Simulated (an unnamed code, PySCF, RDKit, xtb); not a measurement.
# C4H8AlB: which of the isomers drawn lies lowest?, part 2 of 2

A sample of isomers of C4H8AlB is drawn. Aim: find which of them has the lowest free energy at 298.15 K, then its properties. The sample is small against all isomers, and the most stable one of this formula need not be in it.

xtb, the unnamed code and PySCF; isolated molecules. The steps go on from the part before.

## 11. c300b at MP2/def2-TZVPP

Contents of input.yaml:

```yaml
crystal:
  periodic: [false, false, false]
  atoms:
    - {symbol: C, position_ang: [-2.100099, 0.332995, 2.202138]}
    - {symbol: C, position_ang: [1.066896, 1.492582, 1.481128]}
    - {symbol: C, position_ang: [0.182681, -1.671563, 0.837932]}
    - {symbol: C, position_ang: [0.469652, -2.789673, 0.435218]}
    - {symbol: Al, position_ang: [-0.271062, 0.077326, 1.469674]}
    - {symbol: B, position_ang: [-2.873474, 0.868756, 1.011442]}
    - {symbol: H, position_ang: [-2.872139, 2.052774, 0.753840]}
    - {symbol: H, position_ang: [-3.420048, 0.117781, 0.235413]}
    - {symbol: H, position_ang: [-2.368904, -0.674505, 2.558036]}
    - {symbol: H, position_ang: [-1.912669, 1.045883, 3.023352]}
    - {symbol: H, position_ang: [0.648201, 2.476760, 1.745341]}
    - {symbol: H, position_ang: [1.871018, 1.263621, 2.203304]}
    - {symbol: H, position_ang: [1.554155, 1.580069, 0.494391]}
    - {symbol: H, position_ang: [0.721094, -3.773069, 0.079586]}
basis:
  gaussian:
    orbitals: def2-TZVPP
correlation:
  method: mp2
  frozen_orbitals: {H: 0, C: 1, Al: 5, B: 1}
```

The run is started by

```
dft run input.yaml --threads 2 --pin off --max-ram 5220MiB --events-out events.jsonl --progress --plain --runs-dir runs
```

The program printed, cut to the lines that bear on the results:

```text
Warning: RAYON_NUM_THREADS=2 ignored (pool sized by the plan → 2); use --threads N
Functional definition: HF
  name "HF"
[...]
1809 factors; integrals over basis functions are off by at most 9.8e-4 eV
[...]
mean field -11503.98917909 eV, -422.7638046478 hartree, gradient 4.1e-6 eV, S^2 0.000000; 0 other end points of the search recorded, 0 dependent functions left out
10 core orbitals not correlated: weight in the atoms' cores, before any rotation towards them, 1.000 or more for the frozen orbitals, at most 0.000 for the correlated occupied ones
reference -11503.98917909 eV, -422.7638046478 hartree; 15, 15 occupied and 284, 284 virtual orbitals, 1809 factors
second order -22.59387453 eV of doubles, -0.00000000 eV of singles
Total energy: -11526.58305363 eV, -423.5941142221 hartree
```

It took 9.3 s on 2 threads of Intel Xeon 6975P-C (Granite Rapids), shared host; peak memory 0.88 GiB.

## 12. c459d at CCSD(T)/def2-SVP

Contents of input.yaml:

```yaml
crystal:
  periodic: [false, false, false]
  atoms:
    - {symbol: C, position_ang: [-1.593170, 0.352977, -0.162978]}
    - {symbol: C, position_ang: [-1.225116, -0.591398, 0.790649]}
    - {symbol: C, position_ang: [-0.507381, -1.524435, 1.231454]}
    - {symbol: C, position_ang: [1.832758, 0.293683, -0.580047]}
    - {symbol: Al, position_ang: [0.260629, -0.861031, -0.691022]}
    - {symbol: B, position_ang: [-2.535866, 0.012758, -1.311447]}
    - {symbol: H, position_ang: [-2.969546, -1.105869, -1.427544]}
    - {symbol: H, position_ang: [-2.822054, 0.861533, -2.119514]}
    - {symbol: H, position_ang: [-1.291460, 1.388788, 0.042934]}
    - {symbol: H, position_ang: [-0.338879, -2.289718, 1.976426]}
    - {symbol: H, position_ang: [-0.081241, -1.943731, -1.784208]}
    - {symbol: H, position_ang: [2.758421, -0.300625, -0.492868]}
    - {symbol: H, position_ang: [1.785268, 0.964537, 0.293449]}
    - {symbol: H, position_ang: [1.935579, 0.921167, -1.481585]}
basis:
  gaussian:
    orbitals: def2-SVP
correlation:
  method: ccsd_t
  frozen_orbitals: {H: 0, C: 1, Al: 5, B: 1}
```

The run is started by

```
dft run input.yaml --threads 2 --pin off --max-ram 5220MiB --events-out events.jsonl --progress --plain --runs-dir runs
```

The program printed, cut to the lines that bear on the results:

```text
Warning: RAYON_NUM_THREADS=2 ignored (pool sized by the plan → 2); use --threads N
[... 2 set-up lines as earlier in the session ...]
[...]
1302 factors; integrals over basis functions are off by at most 1.1e-3 eV
[...]
mean field -11495.49569457 eV, -422.4516748487 hartree, gradient 5.4e-6 eV, S^2 0.000000; 0 other end points of the search recorded, 0 dependent functions left out
10 core orbitals not correlated: weight in the atoms' cores, before any rotation towards them, 1.000 or more for the frozen orbitals, at most 0.000 for the correlated occupied ones
reference -11495.49569457 eV, -422.4516748487 hartree; 15, 15 occupied and 103, 103 virtual orbitals, 1302 factors
second order -18.85466345 eV of doubles, -0.00000000 eV of singles
cycle   1  -19.69096393 eV  change   -8.4e-1 eV  update   1.2e-1
[...]
cycle  10  -20.44277244 eV  change    2.8e-5 eV  update   2.2e-5
perturbative correction -0.81614160 eV, -0.0299926506 hartree
Total energy: -11516.75460861 eV, -423.2329255297 hartree
```

Run time: 9 s. Hardware: 2 threads of Intel Xeon 6975P-C (Granite Rapids), shared host; peak memory 0.83 GiB.

## 13. The ranking

Energies in kcal/mol from c300b; G adds the thermal terms to the CCSD(T)/def2-SVP + MP2/def2-TZVPP - MP2/def2-SVP energy.

```csv
label,SMILES,spin,B3LYP-D3(BJ)/def2-SVP,HF/def2-SVP,MP2/def2-SVP,CCSD(T)/def2-SVP + MP2/def2-TZVPP - MP2/def2-SVP,G,share at equilibrium,T1
c300b,B[CH2][Al]([CH3])[C]#C,singlet,0.0,0.0,0.0,0.0,0.0,100.0 %,0.013
c459d,[BH2][CH]1[C]2[CH][AlH]21[CH3] ‡,singlet,6.7,16.2,8.8,10.4,10.1,< 0.1 %,0.014
c459ar,[BH2][CH]1[C]2[CH][AlH]21[CH3] ‡,singlet,6.7,16.4,8.9,10.6,10.2,< 0.1 %,0.015
c927c,B[CH2][AlH][CH2]C#C,singlet,17.4,19.3,18.8,20.9,20.2,< 0.1 %,0.012
c050a,[CH2][C][CH][BH2][Al][CH3] ‡,singlet,21.1,38.9,29.6,25.9,28.7,< 0.1 %,0.015
```

‡ marks the bonded skeleton alone, with all bonds drawn single: no Lewis structure was assigned that passes a check against the bond lengths.

Lowest found: c300b, `B[CH2][Al]([CH3])[C]#C`, a singlet. Bond lengths: C3–C4 1.223 Å, C1–Al5 1.987 Å, C2–Al5 1.948 Å, C3–Al5 1.914 Å, C1–B6 1.518 Å, B6–H7 1.212 Å, B6–H8 1.210 Å, C1–H9 1.102 Å, C1–H10 1.104 Å, C2–H11 1.102 Å, C2–H12 1.105 Å, C2–H13 1.104 Å, C4–H14 1.076 Å. Some angles: C4–C3–Al5 179.9°, C1–Al5–C2 122.5°, C1–Al5–C3 117.2°, C2–Al5–C3 120.2°, Al5–C1–B6 103.0°, C3–C4–H14 179.9°, Al5–C1–H9 103.1°, Al5–C1–H10 101.6°, B6–C1–H9 116.9°, B6–C1–H10 116.3°.

```xyz
14

C    -2.1001    0.3330    2.2021
C     1.0669    1.4926    1.4811
C     0.1827   -1.6716    0.8379
C     0.4697   -2.7897    0.4352
Al   -0.2711    0.0773    1.4697
B    -2.8735    0.8688    1.0114
H    -2.8721    2.0528    0.7538
H    -3.4200    0.1178    0.2354
H    -2.3689   -0.6745    2.5580
H    -1.9127    1.0459    3.0234
H     0.6482    2.4768    1.7453
H     1.8710    1.2636    2.2033
H     1.5542    1.5801    0.4944
H     0.7211   -3.7731    0.0796
```

## 14. Density, orbitals and dipole (PBE0/def2-SVPD)

Contents of input.yaml:

```yaml
crystal:
  periodic: [false, false, false]
  atoms:
    - {symbol: C, position_ang: [-2.100099, 0.332995, 2.202138]}
    - {symbol: C, position_ang: [1.066896, 1.492582, 1.481128]}
    - {symbol: C, position_ang: [0.182681, -1.671563, 0.837932]}
    - {symbol: C, position_ang: [0.469652, -2.789673, 0.435218]}
    - {symbol: Al, position_ang: [-0.271062, 0.077326, 1.469674]}
    - {symbol: B, position_ang: [-2.873474, 0.868756, 1.011442]}
    - {symbol: H, position_ang: [-2.872139, 2.052774, 0.753840]}
    - {symbol: H, position_ang: [-3.420048, 0.117781, 0.235413]}
    - {symbol: H, position_ang: [-2.368904, -0.674505, 2.558036]}
    - {symbol: H, position_ang: [-1.912669, 1.045883, 3.023352]}
    - {symbol: H, position_ang: [0.648201, 2.476760, 1.745341]}
    - {symbol: H, position_ang: [1.871018, 1.263621, 2.203304]}
    - {symbol: H, position_ang: [1.554155, 1.580069, 0.494391]}
    - {symbol: H, position_ang: [0.721094, -3.773069, 0.079586]}
basis:
  gaussian:
    orbitals: def2-SVPD
hamiltonian:
  xc: {name: PBE0}
output: {forces: true, orbitals: {seedname: orbitals}}
```

The run is started by

```
dft run input.yaml --threads 2 --pin off --max-ram 5220MiB --events-out events.jsonl --progress --plain --runs-dir runs
```

The program printed, cut to the lines that bear on the results:

```text
Warning: RAYON_NUM_THREADS=2 ignored (pool sized by the plan → 2); use --threads N
Functional definition: PBE0
  name "PBE0"
[...]
1592 factors; their error is unknown
[...]
mean field -11535.19913022 eV, -423.9107491968 hartree, gradient 5.4e-5 eV, S^2 0.000000; 0 other end points of the search recorded, 0 dependent functions left out
[...]
reference -11535.19917711 eV, -423.9107509200 hartree; 25, 25 occupied and 163, 163 virtual orbitals, 1592 factors
[...]
Atom 9 at    -1.912669     1.045883     3.023352 Å, force     0.015194    -0.018869    -0.021896 eV/Å
Atom 10 at     0.648201     2.476760     1.745341 Å, force     0.029976    -0.045207    -0.015563 eV/Å
Atom 11 at     1.871018     1.263621     2.203304 Å, force    -0.037678     0.024411    -0.045579 eV/Å
Atom 12 at     1.554155     1.580069     0.494391 Å, force    -0.020042     0.006270     0.057661 eV/Å
Atom 13 at     0.721094    -3.773069     0.079586 Å, force     0.000174     0.000702     0.000330 eV/Å
Dipole moment:     0.267406    -0.094554     0.173229 e Å
```

It took 5.1 s on 2 threads of Intel Xeon 6975P-C (Granite Rapids), shared host; peak memory 0.52 GiB.

## 15. Electronic excitations (TD-PBE0/def2-SVPD)

An in-house driver calls PySCF's response routines at TD-PBE0/def2-SVPD; it has no typed input.

The program printed:

```text
coarse grid: 12016 points
cycle   1  E = -423.7600021340  dE =  1.823e-01  |g| = 5.572e-01  |ddm| = 5.878e+00
cycle   2  E = -423.7342817695  dE =  2.572e-02  |g| = 6.315e-01  |ddm| = 1.831e+00
cycle   3  E = -423.8400656060  dE = -1.058e-01  |g| = 1.610e-01  |ddm| = 8.501e-01
cycle   4  E = -423.8468328614  dE = -6.767e-03  |g| = 3.750e-02  |ddm| = 2.429e-01
cycle   5  E = -423.8471709471  dE = -3.381e-04  |g| = 1.123e-02  |ddm| = 5.633e-02
cycle   6  E = -423.8472084018  dE = -3.745e-05  |g| = 1.507e-03  |ddm| = 2.054e-02
cycle   7  E = -423.8472090141  dE = -6.123e-07  |g| = 4.018e-04  |ddm| = 3.957e-03
final grid: 110912 points
cycle   8  E = -423.9108146620  dE = -1.998e-05  |g| = 6.868e-03  |ddm| = 6.128e-02
cycle   9  E = -423.9108110880  dE =  3.574e-06  |g| = 7.873e-03  |ddm| = 1.936e-02
cycle  10  E = -423.9108278132  dE = -1.673e-05  |g| = 4.667e-04  |ddm| = 9.618e-03
cycle  11  E = -423.9108278771  dE = -6.392e-08  |g| = 1.252e-04  |ddm| = 9.145e-04
cycle  12  E = -423.9108278801  dE = -3.018e-09  |g| = 7.945e-05  |ddm| = 3.189e-04
cycle  13  E = -423.9108278817  dE = -1.608e-09  |g| = 2.286e-05  |ddm| = 1.250e-04
cycle  14  E = -423.9108278819  dE = -1.303e-10  |g| = 5.616e-06  |ddm| = 3.364e-05
converged SCF energy = -423.9108278819

Static polarisability (au): isotropic 87.363, principal 70.797 86.695 104.597

Singlet excitations
state   eV       nm        f      main configurations
  1   4.6792    265.0   0.00749   H->L 0.94
  2   5.2952    234.1   0.01056   H-2->L 0.91
  3   5.4140    229.0   0.03615   H-1->L 0.77, H-3->L 0.11
  4   5.5163    224.8   0.00630   H-3->L 0.81, H-1->L 0.09
  5   5.9897    207.0   0.02146   H-4->L 0.94
  6   6.3097    196.5   0.01537   H->L+1 0.39, H-1->L+3 0.27, H-1->L+1 0.15
  7   6.4195    193.1   0.00768   H-1->L+3 0.36, H->L+1 0.30, H-5->L 0.17
  8   6.6070    187.7   0.02226   H-5->L 0.61, H->L+1 0.17

Triplet excitations (Tamm-Dancoff, eV): 4.2311 4.3617 4.7750
```

The roots found:

```csv
excited state,energy (eV),strength
1,4.679,0.0075
2,5.295,0.0106
3,5.414,0.0362
4,5.516,0.0063
5,5.990,0.0215
6,6.310,0.0154
7,6.420,0.0077
8,6.607,0.0223
```

## 16. NMR shieldings (GIAO PBE0/pcSseg-1)

An in-house driver calls PySCF's response routines at GIAO PBE0/pcSseg-1; it has no typed input.

The program printed:

```text
coarse grid: 12016 points
cycle   1  E = -423.9546404059  dE =  2.264e-01  |g| = 5.809e-01  |ddm| = 3.337e+00
cycle   2  E = -423.9309593061  dE =  2.368e-02  |g| = 6.524e-01  |ddm| = 1.106e+00
cycle   3  E = -424.0397991715  dE = -1.088e-01  |g| = 1.550e-01  |ddm| = 5.796e-01
cycle   4  E = -424.0459317451  dE = -6.133e-03  |g| = 3.684e-02  |ddm| = 1.221e-01
cycle   5  E = -424.0462428903  dE = -3.111e-04  |g| = 1.211e-02  |ddm| = 3.324e-02
cycle   6  E = -424.0462843672  dE = -4.148e-05  |g| = 1.399e-03  |ddm| = 1.274e-02
cycle   7  E = -424.0462848321  dE = -4.649e-07  |g| = 4.471e-04  |ddm| = 1.511e-03
final grid: 110912 points
cycle   8  E = -424.0815509908  dE = -2.032e-05  |g| = 6.976e-03  |ddm| = 2.543e-02
cycle   9  E = -424.0815476553  dE =  3.336e-06  |g| = 7.956e-03  |ddm| = 1.208e-02
cycle  10  E = -424.0815641049  dE = -1.645e-05  |g| = 5.188e-04  |ddm| = 6.031e-03
cycle  11  E = -424.0815641753  dE = -7.043e-08  |g| = 1.384e-04  |ddm| = 6.109e-04
cycle  12  E = -424.0815641803  dE = -4.938e-09  |g| = 3.892e-05  |ddm| = 1.542e-04
cycle  13  E = -424.0815641804  dE = -1.712e-10  |g| = 2.707e-05  |ddm| = 4.506e-05
converged SCF energy = -424.0815641804

GIAO shielding tensors (ppm)
atom      isotropic    diamagn.    paramagn.     s11        s22        s33       span
  0 C      125.819     257.195    -131.376     30.695    147.232    199.529    168.834
  1 C      189.667     253.937     -64.270    180.057    192.579    196.365     16.308
  2 C       85.716     254.429    -168.713    -15.418    -13.174    285.740    301.158
  3 C       74.318     262.233    -187.916    -10.175     -5.477    238.605    248.780
  4 Al     301.931     801.535    -499.604    185.178    358.924    361.691    176.513
  5 B       28.546     194.943    -166.397    -51.010      2.124    134.525    185.535
  6 H       24.177      29.993      -5.816     17.918     26.188     28.425     10.507
  7 H       24.185      30.001      -5.816     18.064     26.137     28.355     10.291
  8 H       27.842      29.609      -1.767     25.826     26.289     31.412      5.586
  9 H       28.083      29.040      -0.958     26.111     26.756     31.382      5.271
 10 H       31.155      30.340       0.815     26.881     28.813     37.772     10.891
 11 H       31.454      29.370       2.084     27.523     28.502     38.335     10.812
 12 H       31.446      32.266      -0.820     27.324     28.638     38.376     11.052
 13 H       28.757      32.486      -3.729     23.998     24.216     38.058     14.061
```

Isotropic shieldings, averaged over atoms that the bond graph makes equivalent (absolute, not shifts):

```csv
atoms,shielding (ppm)
C1,125.8
C2,189.7
C3,85.7
C4,74.3
Al5,301.9
B6,28.5
"H7, H8",24.18
"H9, H10",27.96
"H11, H12, H13",31.35
H14,28.76
```

## 17. The cation at the same geometry (PBE0/def2-SVPD)

Changes to input.yaml since step 14:

```diff
@@ -1 +1,4 @@
+basis:
+  gaussian:
+    orbitals: def2-SVPD
 crystal:
@@ -17,7 +20,7 @@
     - {symbol: H, position_ang: [0.721094, -3.773069, 0.079586]}
-basis:
-  gaussian:
-    orbitals: def2-SVPD
+total_charge: 1
+magnetization:
+  spin_polarized: true
+  initial_magnetization: 1
 hamiltonian:
-  xc: {name: PBE0}
-output: {forces: true, orbitals: {seedname: orbitals}}
+  xc: pbe0
```

The run is started by

```
dft run input.yaml --threads 2 --pin off --max-ram 5220MiB --events-out events.jsonl --progress --plain --runs-dir runs
```

The program printed, cut to the lines that bear on the results:

```text
Warning: RAYON_NUM_THREADS=2 ignored (pool sized by the plan → 2); use --threads N
[... 2 set-up lines as earlier in the session ...]
[...]
1592 factors; their error is unknown
[...]
mean field -11525.58861129 eV, -423.5575691402 hartree, gradient 2.5e-5 eV, S^2 0.762084; 4 other end points of the search recorded, 0 dependent functions left out
reference -11525.58865523 eV, -423.5575707553 hartree; 25, 24 occupied and 163, 164 virtual orbitals, 1592 factors
Total energy: -11525.58865523 eV, -423.5575707553 hartree
```

Run time: 9.9 s. Hardware: 2 threads of Intel Xeon 6975P-C (Granite Rapids), shared host; peak memory 0.64 GiB.

Difference from the parent: 9.61 eV.

## 18. The anion at the same geometry (PBE0/def2-SVPD)

Changes to input.yaml since step 17:

```diff
@@ -1,4 +1 @@
-basis:
-  gaussian:
-    orbitals: def2-SVPD
 crystal:
@@ -20,3 +17,6 @@
     - {symbol: H, position_ang: [0.721094, -3.773069, 0.079586]}
-total_charge: 1
+basis:
+  gaussian:
+    orbitals: def2-SVPD
+total_charge: -1
 magnetization:
@@ -26 +26,3 @@
   xc: pbe0
+scf:
+  lower_state_search: "off"
```

The run is started by

```
dft run input.yaml --threads 2 --pin off --max-ram 5220MiB --events-out events.jsonl --progress --plain --runs-dir runs
```

The program printed, cut to the lines that bear on the results:

```text
Warning: RAYON_NUM_THREADS=2 ignored (pool sized by the plan → 2); use --threads N
[... 2 set-up lines as earlier in the session ...]
[...]
1592 factors; their error is unknown
[...]
mean field -11535.57285858 eV, -423.9244834609 hartree, gradient 5.4e-6 eV, S^2 0.757694; 0 other end points of the search recorded, 0 dependent functions left out
reference -11535.57290547 eV, -423.9244851838 hartree; 26, 25 occupied and 162, 163 virtual orbitals, 1592 factors
Total energy: -11535.57290547 eV, -423.9244851838 hartree
Checks for a lower state left out: stability, starts, cluster_reference, orbital_swaps, neighbouring_geometries, increment
```

Run time: 5.4 s. Hardware: 2 threads of Intel Xeon 6975P-C (Granite Rapids), shared host; peak memory 0.57 GiB.

Parent less the species with the added electron: 0.37 eV.

## 19. The triplet at the same geometry (PBE0/def2-SVPD)

Contents of input.yaml:

```yaml
basis:
  gaussian:
    orbitals: def2-SVPD
crystal:
  periodic: [false, false, false]
  atoms:
    - symbol: C
      position_ang: [-2.100099, 0.332995, 2.202138]
    - symbol: C
      position_ang: [1.066896, 1.492582, 1.481128]
    - symbol: C
      position_ang: [0.182681, -1.671563, 0.837932]
    - symbol: C
      position_ang: [0.469652, -2.789673, 0.435218]
    - symbol: Al
      position_ang: [-0.271062, 0.077326, 1.469674]
    - symbol: B
      position_ang: [-2.873474, 0.868756, 1.011442]
    - symbol: H
      position_ang: [-2.872139, 2.052774, 0.753840]
    - symbol: H
      position_ang: [-3.420048, 0.117781, 0.235413]
    - symbol: H
      position_ang: [-2.368904, -0.674505, 2.558036]
    - symbol: H
      position_ang: [-1.912669, 1.045883, 3.023352]
    - symbol: H
      position_ang: [0.648201, 2.476760, 1.745341]
    - symbol: H
      position_ang: [1.871018, 1.263621, 2.203304]
    - symbol: H
      position_ang: [1.554155, 1.580069, 0.494391]
    - symbol: H
      position_ang: [0.721094, -3.773069, 0.079586]
hamiltonian:
  xc: {name: PBE0}
magnetization:
  spin_polarized: true
  initial_magnetization: 2
total_charge: 0
```

The run is started by

```
dft run input.yaml --threads 2 --pin off --max-ram 5220MiB --events-out events.jsonl --progress --plain --runs-dir runs
```

The program printed, cut to the lines that bear on the results:

```text
Warning: RAYON_NUM_THREADS=2 ignored (pool sized by the plan → 2); use --threads N
[... 2 set-up lines as earlier in the session ...]
[...]
1592 factors; their error is unknown
[...]
mean field -11530.92282776 eV, -423.7535979799 hartree, gradient 1.7e-5 eV, S^2 2.011263; 6 other end points of the search recorded, 0 dependent functions left out
reference -11530.92287556 eV, -423.7535997364 hartree; 26, 24 occupied and 162, 164 virtual orbitals, 1592 factors
Total energy: -11530.92287556 eV, -423.7535997364 hartree
```

Run time: 13 s. Hardware: 2 threads of Intel Xeon 6975P-C (Granite Rapids), shared host; peak memory 0.65 GiB.

It lies 4.28 eV above the singlet.

## 20. Results

What follows sums up all 2 parts.

```
                                           quantity                                                                                value
                             lowest structure found                                                      B[CH2][Al]([CH3])[C]#C, singlet
                                      next finalist                 [BH2][CH]1[C]2[CH][AlH]21[CH3] ‡, singlet, 10.1 kcal/mol higher in G
          share at equilibrium, among the finalists                                                                              100.0 %
                                             funnel  15 starts, 12 minima at GFN2-xTB, 12 screening runs, 1 rescued, 6 relaxed, 5 ranked
                     dipole moment (PBE0/def2-SVPD)                                                                               1.60 D
                       HOMO energy (PBE0/def2-SVPD)                                                                             -7.87 eV
                       LUMO energy (PBE0/def2-SVPD)                                                                             -1.85 eV
                     HOMO–LUMO gap (PBE0/def2-SVPD)                                                                              6.01 eV
              lowest excitation (TD-PBE0/def2-SVPD)                                                                  4.68 eV (f = 0.007)
       strongest of the states computed, same level                                                                  5.41 eV (f = 0.036)
lowest triplet excitation, same level, Tamm-Dancoff                                                                              4.23 eV
                         vertical ionisation energy                                                                              9.61 eV
                         vertical electron affinity                                                                              0.37 eV
                      vertical triplet less singlet                                                                             +4.28 eV
```

**Reading.** The lowest structure found is `B[CH2][Al]([CH3])[C]#C`. The margin of 10.1 kcal/mol over the next finalist is beyond the usual error of the last level; it says nothing of structures that weren't ranked. B3LYP-D3(BJ)/def2-SVP, HF/def2-SVP and MP2/def2-SVP already put its bonding pattern lowest among the structures in one piece. 2 minima inside the window were never screened. Lowest found is not proven lowest: the search is finite, and each finalist counts with one conformer. Only 4 drawn patterns were tried, so whole families of isomers are missing, and the result ranks this sample alone. The lowest isomer need not be the one that is made and kept in a bottle, which depends on barriers.

‡ marks the bonded skeleton alone, with all bonds drawn single: no Lewis structure was assigned that passes a check against the bond lengths.
